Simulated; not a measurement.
# Cu2Cl2O: the cost of one run

Computed with an electronic-structure code (DFT PBE, scalar-relativistic, plane waves, PAW, unless a step's input says otherwise).

**1. The system as given**

It takes space group Fddd (No. 70, orthorhombic). Conventional cell: a = 7.462 Å, b = 9.603 Å, c = 9.699 Å, α = 90.00°, β = 90.00°, γ = 90.00°. Around Cu (site symmetry -1) lie 2 O at 1.94 Å and 2 Cl at 2.29 Å. Around Cl (site symmetry 2) lie 2 Cu at 2.29 Å. O (site symmetry 222) has 4 Cu at 1.94 Å in its first shell of neighbours.

As a file:

```cif
data_structure
_symmetry_space_group_name_H-M 'Fddd:1'
_symmetry_Int_Tables_number 70
_cell_length_a 7.4620
_cell_length_b 9.6030
_cell_length_c 9.6990
_cell_angle_alpha 90.000
_cell_angle_beta 90.000
_cell_angle_gamma 90.000
_cell_volume 695.01
loop_
_atom_site_label
_atom_site_type_symbol
_atom_site_symmetry_multiplicity
_atom_site_Wyckoff_symbol
_atom_site_fract_x
_atom_site_fract_y
_atom_site_fract_z
_atom_site_occupancy
Cu1 Cu 16 d 0.12500 0.87500 0.37500 1
Cl1 Cl 16 g 0.00000 0.00000 0.19900 1
O1 O 8 b 0.50000 0.00000 0.00000 1
```

(A quick probe on a coarse mesh, which set the mesh and smearing, is not shown.)

**3. Full relaxation**

Contents of input.yaml:

```yaml
crystal:
  lattice:
    - [0.0, 4.8015, 4.8495]
    - [3.731, 0.0, 4.8495]
    - [3.731, 4.8015, 0.0]
  atoms:
    - { symbol: Cu, position: [0.125, 0.625, 0.625], spin: 0.46 }
    - { symbol: Cu, position: [0.625, 0.625, 0.625], spin: 0.46 }
    - { symbol: Cu, position: [0.625, 0.125, 0.625], spin: 0.46 }
    - { symbol: Cu, position: [0.625, 0.625, 0.125], spin: 0.46 }
    - { symbol: Cl, position: [0.199, 0.199, 0.801], spin: 0.14 }
    - { symbol: Cl, position: [0.801, 0.801, 0.199], spin: 0.14 }
    - { symbol: Cl, position: [0.051, 0.051, 0.449], spin: 0.14 }
    - { symbol: Cl, position: [0.449, 0.449, 0.051], spin: 0.14 }
    - { symbol: O, position: [0.5, 0.5, 0.5], spin: 0.29 }
    - { symbol: O, position: [0.75, 0.75, 0.75], spin: 0.29 }
basis:
  ecutwfc: 420
kpoints:
  mp_grid: { grid: [8, 8, 8] }
hamiltonian:
  xc: pbe
scf:
  occupations: { method: gaussian, width: 0.1 }
output:
  forces: true
  stress: true
  eigenvalues: true
  populations: true
magnetization:
  spin_polarized: true
relax:
  adjacent_minimum: "off"
  f_tol: 0.01
  max_steps: 80
  cell: { stress_tol: 0.05 }
```

Run with:

```
dft run input.yaml --threads 1 --pin off --max-ram 2560MiB --backend cpu --events-out ev --progress --plain --runs-dir out
```

Q: Estimate wall time and peak memory on 1 thread of Arm Neoverse V1, shared host.

About 82 min, with a peak of 1.7 GiB.
